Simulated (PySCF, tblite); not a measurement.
**C4H5BBr2N2: geometry, infrared bands and NMR shifts**

Aim: predict the infrared bands and NMR shifts of C4H5BBr2N2 (`CC#[N+][B-](Br)(Br)CC#N`).

The runs use tblite 0.8.0 and PySCF 2.14.0, with density-fitted response routines of our own; the level of theory stands in each step. All values are computed, except where a source is named. Atoms are numbered from 0 throughout.

### Step 1. The molecule as given

14 atoms, charge 0, multiplicity 1; geometry from: force field or distance geometry start.

Bonds of the start (Å): C0–C1 1.47, C1–N2 1.15, N2–B3 1.49, B3–Br4 2.01, B3–Br5 2.02, B3–C6 1.61, C6–C7 1.46, C7–N8 1.15, C0–H9 1.10, C0–H10 1.11, C0–H11 1.10, C6–H12 1.12, C6–H13 1.11.

### Step 2. Relaxing the molecule with GFN2-xTB

What the job is given:

```
{"job": {"kind": "relax", "xc": "GFN2-xTB", "basis": "xTB"}, "charge": 0, "multiplicity": 1}
C      2.655900     0.998400    -0.513500
C      1.442200     0.221600    -0.234100
N      0.506000    -0.406600     0.007000
B     -0.727300    -1.191700     0.287600
Br    -1.207100    -2.308100    -1.312200
Br    -0.346600    -2.444100     1.827300
C     -1.943300    -0.220300     0.695400
C     -2.226600     0.750500    -0.360600
N     -2.455500     1.507100    -1.202200
H      3.187200     0.543300    -1.360200
H      2.353400     2.037800    -0.774900
H      3.300100     1.011100     0.383300
H     -2.859200    -0.827600     0.901400
H     -1.680000     0.328200     1.623800
```

Started as:

```console
> OMP_NUM_THREADS=1 python probes_run.py task.json out
```

This one command runs all jobs of the session in turn.

What it wrote:

```text
step      E/eV     max force
  0    -717.27642    1.409
  1    -717.31904    2.893
  2    -717.36857    1.298
  3    -717.38496    1.435
  4    -717.39048    1.188
  5    -717.40716    0.369
  6    -717.41749    0.344
  7    -717.43082    0.586
  8    -717.44077    0.376
  9    -717.44885    0.276
 10    -717.45511    0.261
 11    -717.45888    0.262
 12    -717.46053    0.150
 13    -717.46173    0.131
 14    -717.46317    0.205
 15    -717.46472    0.212
 16    -717.46586    0.110
 17    -717.46651    0.062
 18    -717.46711    0.091
 19    -717.46781    0.138
 20    -717.46851    0.115
 21    -717.46913    0.078
 22    -717.46973    0.090
 23    -717.47051    0.142
 24    -717.47155    0.164
 25    -717.47268    0.104
 26    -717.47364    0.090
 27    -717.47445    0.101
 28    -717.47526    0.143
 29    -717.47612    0.117
 30    -717.47703    0.093
 31    -717.47810    0.118
 32    -717.47945    0.197
 33    -717.48103    0.223
 34    -717.48243    0.140
 35    -717.48336    0.103
 36    -717.48406    0.098
 37    -717.48475    0.133
 38    -717.48544    0.110
 39    -717.48614    0.088
 40    -717.48685    0.141
 41    -717.48769    0.157
 42    -717.48890    0.171
 43    -717.49062    0.085
 44    -717.49117    0.082
 45    -717.49218    0.116
 46    -717.49301    0.131
 47    -717.49372    0.077
 48    -717.49421    0.076
 49    -717.49469    0.086
 50    -717.49541    0.129
 51    -717.49609    0.092
 52    -717.49661    0.053
 53    -717.49708    0.061
 54    -717.49766    0.098
 55    -717.49834    0.107
 56    -717.49906    0.081
 57    -717.49964    0.166
 58    -717.50016    0.101
 59    -717.50061    0.102
 60    -717.50116    0.046
 61    -717.50140    0.052
 62    -717.50160    0.036
 63    -717.50169    0.025
 64    -717.50176    0.035
 65    -717.50186    0.041
 66    -717.50201    0.050
 67    -717.50217    0.047
 68    -717.50230    0.031
 69    -717.50242    0.053
 70    -717.50252    0.040
 71    -717.50266    0.059
 72    -717.50279    0.028
 73    -717.50289    0.031
 74    -717.50298    0.038
 75    -717.50318    0.057
 76    -717.50355    0.097
 77    -717.50422    0.093
 78    -717.50485    0.207
 79    -717.50614    0.132
 80    -717.50723    0.138
 81    -717.50930    0.242
 82    -717.51060    0.175
 83    -717.51274    0.158
 84    -717.50576    0.939
 85    -717.51406    0.104
 86    -717.51455    0.060
 87    -717.51545    0.254
 88    -717.51615    0.070
 89    -717.51683    0.060
 90    -717.51772    0.077
 91    -717.51802    0.074
 92    -717.51820    0.043
 93    -717.51839    0.056
 94    -717.51854    0.049
 95    -717.51861    0.030
 96    -717.51871    0.038
 97    -717.51876    0.016
 98    -717.51880    0.015
 99    -717.51883    0.020
100    -717.51888    0.028
101    -717.51891    0.025
102    -717.51893    0.014
103    -717.51894    0.009
```

The steps of the relaxation: (not every step is listed)

| step | energy from step 0 (eV) | largest force (eV/Å) |
| --- | --- | --- |
| 0 | 0.0000 | 1.4092 |
| 1 | -0.0426 | 2.8933 |
| 2 | -0.0921 | 1.2980 |
| 3 | -0.1085 | 1.4353 |
| 4 | -0.1141 | 1.1880 |
| 5 | -0.1307 | 0.3692 |
| 6 | -0.1411 | 0.3441 |
| 7 | -0.1544 | 0.5863 |
| 8 | -0.1644 | 0.3761 |
| 17 | -0.1901 | 0.0625 |
| 26 | -0.1972 | 0.0901 |
| 35 | -0.2069 | 0.1030 |
| 44 | -0.2147 | 0.0819 |
| 53 | -0.2207 | 0.0613 |
| 62 | -0.2252 | 0.0360 |
| 71 | -0.2262 | 0.0589 |
| 80 | -0.2308 | 0.1376 |
| 89 | -0.2404 | 0.0597 |
| 98 | -0.2424 | 0.0145 |
| 99 | -0.2424 | 0.0199 |
| 100 | -0.2425 | 0.0279 |
| 101 | -0.2425 | 0.0251 |
| 102 | -0.2425 | 0.0145 |
| 103 | -0.2425 | 0.0086 |

Distances of close pairs at the start and the end, largest changes first:

| bond | before (Å) | after (Å) | change (Å) |
| --- | --- | --- | --- |
| C0–C1 | 1.468 | 1.410 | -0.058 |
| B3–C6 | 1.609 | 1.662 | +0.053 |
| C6–C7 | 1.462 | 1.429 | -0.033 |
| B3–Br5 | 2.021 | 1.989 | -0.032 |
| C6–H12 | 1.118 | 1.093 | -0.025 |
| C0–H10 | 1.114 | 1.093 | -0.021 |
| C6–H13 | 1.110 | 1.094 | -0.016 |
| C0–H11 | 1.104 | 1.091 | -0.014 |

The end geometry stands in the next job.

### Step 3. Harmonic vibrations with GFN2-xTB

What the job is given:

```
{"job": {"kind": "ir", "xc": "GFN2-xTB", "basis": "xTB"}, "charge": 0, "multiplicity": 1}
C      2.265223     1.055605    -0.667327
C      1.317857     0.131057    -0.182401
N      0.561241    -0.639346     0.215672
B     -0.713198    -1.382391     0.476905
Br    -0.906266    -2.587947    -1.120573
Br    -0.480600    -2.383340     2.179862
C     -1.922994    -0.245589     0.563143
C     -1.545849     0.936349    -0.146312
N     -1.103945     1.836394    -0.702604
H      2.740071     0.658093    -1.565587
H      1.737011     1.979708    -0.914062
H      3.023382     1.254415     0.091049
H     -2.848081    -0.643623     0.137191
H     -2.124531     0.030142     1.602922
```

What it wrote:

```text
mode    cm-1     km/mol
  1      29.0      4.21
  2      39.2      8.78
  3      52.0      9.10
  4      70.4      2.14
  5     119.6      6.43
  6     147.6     11.72
  7     197.0      2.88
  8     217.6     14.12
  9     248.5      7.72
 10     253.9      6.70
 11     322.0      0.73
 12     363.8      7.81
 13     371.0      5.42
 14     405.8     14.86
 15     505.4      1.23
 16     571.3      8.33
 17     694.4     37.28
 18     833.3     69.41
 19     847.4     52.64
 20     969.7     14.28
 21     976.5     10.74
 22    1014.2     15.83
 23    1066.8     54.54
 24    1093.2      0.30
 25    1211.5     73.40
 26    1347.0     85.71
 27    1365.3     28.18
 28    1367.0     28.32
 29    1416.8      9.32
 30    2373.7     93.73
 31    2387.9    299.54
 32    2950.6      9.23
 33    2968.2     17.35
 34    2988.4     18.53
 35    3001.3      6.97
 36    3005.2      9.20
```

The strongest bands and the atoms that carry them (share of the mass-weighted mode):

| cm⁻¹ | km/mol | atoms |
| --- | --- | --- |
| 694 | 37.3 | B3 80 % |
| 833 | 69.4 | B3 53 %, C6 33 % |
| 847 | 52.6 | C6 31 %, H12 24 %, B3 19 %, H13 19 % |
| 1067 | 54.5 | N2 31 %, C0 29 %, C1 13 % |
| 1212 | 73.4 | H13 39 %, C6 30 %, H12 26 % |
| 1347 | 85.7 | H10 33 %, C0 25 %, H11 23 %, H9 18 % |
| 2374 | 93.7 | C1 57 %, N2 37 % |
| 2388 | 299.5 | C7 57 %, N8 37 % |

### Step 4. Nuclear shieldings: PBE0/pcSseg-1

Settings changed since step 3:

```diff
@@ -1,2 +1,2 @@
-{"job": {"kind": "ir", "xc": "GFN2-xTB", "basis": "xTB"}, "charge": 0, "multiplicity": 1}
+{"job": {"kind": "nmr", "xc": "PBE0", "basis": "pcSseg-1"}, "charge": 0, "multiplicity": 1}
 C      2.265223     1.055605    -0.667327
```

Level: GIAO PBE0/pcSseg-1 NMR shielding, non-relativistic, gas phase.

What it wrote:

```text
coarse grid: 63168 points
cycle   1  E = -5436.5548224075  dE = -1.124e+00  |g| = 1.057e+00  |ddm| = 3.840e+00
cycle   2  E = -5436.4422349405  dE =  1.126e-01  |g| = 1.009e+00  |ddm| = 1.277e+00
cycle   3  E = -5436.5717310663  dE = -1.295e-01  |g| = 5.817e-01  |ddm| = 1.002e+00
cycle   4  E = -5436.6401517018  dE = -6.842e-02  |g| = 8.121e-02  |ddm| = 3.655e-01
cycle   5  E = -5436.6413763905  dE = -1.225e-03  |g| = 3.076e-02  |ddm| = 8.367e-02
cycle   6  E = -5436.6415511299  dE = -1.747e-04  |g| = 1.413e-02  |ddm| = 2.670e-02
cycle   7  E = -5436.6415907554  dE = -3.963e-05  |g| = 3.798e-03  |ddm| = 1.053e-02
cycle   8  E = -5436.6415935779  dE = -2.822e-06  |g| = 9.073e-04  |ddm| = 3.785e-03
final grid: 131032 points
cycle   9  E = -5436.6415561871  dE =  2.065e-07  |g| = 1.381e-03  |ddm| = 2.854e-03
cycle  10  E = -5436.6415551668  dE =  1.020e-06  |g| = 2.524e-03  |ddm| = 3.365e-03
cycle  11  E = -5436.6415565644  dE = -1.398e-06  |g| = 5.467e-04  |ddm| = 2.112e-03
cycle  12  E = -5436.6415566246  dE = -6.024e-08  |g| = 4.582e-05  |ddm| = 3.574e-04
cycle  13  E = -5436.6415566250  dE = -3.820e-10  |g| = 1.655e-05  |ddm| = 3.616e-05
converged SCF energy = -5436.6415566250

GIAO shielding tensors (ppm)
atom      isotropic    diamagn.    paramagn.     s11        s22        s33       span
  0 C      184.843     250.483     -65.641    174.343    177.369    202.816     28.473
  1 C       56.288     274.853    -218.565    -37.434    -21.206    227.504    264.938
  2 N       50.798     334.802    -284.004   -100.362    -77.301    330.057    430.419
  3 B      105.536     181.426     -75.889     86.884    112.956    116.769     29.884
  4 Br    2352.263    3124.235    -771.973   2041.925   2216.586   2798.277    756.353
  5 Br    2473.870    3123.738    -649.868   2150.261   2444.077   2827.273    677.013
  6 C      164.359     256.323     -91.963    148.673    160.765    183.641     34.968
  7 C       55.704     265.719    -210.015    -66.733    -53.697    287.542    354.275
  8 N      -20.759     343.175    -363.934   -179.668   -171.409    288.802    468.470
  9 H       29.022      26.805       2.217     23.808     26.948     36.310     12.502
 10 H       28.155      29.371      -1.216     21.846     27.825     34.794     12.948
 11 H       29.146      26.528       2.618     23.961     26.571     36.905     12.944
 12 H       29.339      28.235       1.104     25.221     28.660     34.135      8.915
 13 H       29.480      29.862      -0.382     23.461     30.260     34.718     11.257
```

It took 87 s on 1 thread of Arm Neoverse N1, shared host; peak memory 1.1 GiB.

Shifts follow as δ = σ(reference) − σ, with reference shieldings (ppm) from runs at the same level and on the same kind of geometry: 1H TMS 31.72, 13C TMS 186.9, 15N NH3 267.7, 11B BF3·OEt2 100.1, 79Br HBr 2622. The references are single molecules in the gas phase, so shifts against H2O, NH3, PH3, H3PO4 or CFCl3 are not on the usual liquid scales and can be off by tens of ppm. Atoms listed in one row are averaged.

| atoms | environment | σ (ppm) | δ (ppm) | δ scaled to CDCl3 |
| --- | --- | --- | --- | --- |
| C7 | nitrile carbon | 55.7 | 131.2 | 126.2 |
| C1 | nitrilium-type carbon | 56.3 | 130.6 | 125.6 |
| C6 | sp3 CH2 bonded to B, α to a nitrile | 164.4 | 22.6 | 20.1 |
| C0 | methyl carbon α to a nitrile | 184.8 | 2.1 | 0.1 |
| H9, H10, H11 | hydrogen on a methyl carbon α to a nitrile | 28.77 | 2.94 | 2.88 |
| H12, H13 | hydrogen on an sp3 CH2 bonded to B, α to a nitrile | 29.41 | 2.31 | 2.28 |
| N8 | nitrile nitrogen | -20.8 | 288.5 | – |
| N2 | donor nitrogen of a Lewis adduct | 50.8 | 216.9 | – |
| B3 | boron bonded to C, 2 Br, N | 105.5 | -5.5 | – |
| Br4, Br5 | bromine bonded to B | 2413 | 209 | – |

The scaled column applies a straight-line fit of computed shieldings to shifts measured in CDCl3, with any fitted terms for Cl, Br or S neighbours (root-mean-square error 0.16 ppm for H, 1.9 ppm for C).

Charges from the same density, by scheme (e):

| atoms | Mulliken | IAO | Hirshfeld | ESP fit |
| --- | --- | --- | --- | --- |
| C0 | -0.17 | -0.46 | -0.06 | -0.49 |
| C1 | 0.27 | 0.33 | 0.23 | 0.55 |
| N2 | -0.35 | -0.03 | -0.03 | -0.20 |
| B3 | 0.56 | 0.00 | 0.08 | -0.11 |
| Br4, Br5 | -0.32 | -0.15 | -0.16 | -0.15 |
| C6 | -0.38 | -0.43 | -0.13 | -0.18 |
| C7 | 0.05 | 0.17 | 0.08 | 0.36 |
| N8 | -0.32 | -0.32 | -0.26 | -0.52 |

Mayer bond orders: C0–C1 1.08, C1–N2 2.60, N2–B3 0.70, B3–Br4 0.95, B3–Br5 0.94, B3–C6 0.83, C6–C7 1.08, C7–N8 2.98.

### Step 5. Outcome

```
                                                                quantity                        value
                               strongest single infrared mode (GFN2-xTB)        2388 cm⁻¹, 300 km/mol
                                            zero-point energy (GFN2-xTB)                54.0 kcal/mol
                                  13C shifts against TMS (PBE0/pcSseg-1)  131.2, 130.6, 22.6, 2.1 ppm
  1H shifts against TMS (PBE0/pcSseg-1, means over atoms taken as alike)               2.94, 2.31 ppm
                                  15N shifts against NH3 (PBE0/pcSseg-1)             288.5, 216.9 ppm
                             11B shifts against BF3·OEt2 (PBE0/pcSseg-1)                     -5.5 ppm
79Br shifts against HBr (PBE0/pcSseg-1, means over atoms taken as alike)                      209 ppm
```

In words: Over 103 steps the energy fell by 0.243 eV; of the close pairs, C0–C1 changed most, 1.468 to 1.410 Å. No mode is imaginary among the 36: a minimum at this level. The strongest single mode, at 2388 cm⁻¹, moves mainly C7 and N8. Unscaled tight-binding wavenumbers are off by several per cent, some by more. Its intensities can rank the bands wrongly. At PBE0/pcSseg-1: Spin-orbit coupling is left out, which matters for shieldings and couplings at and beside the heavy atoms.
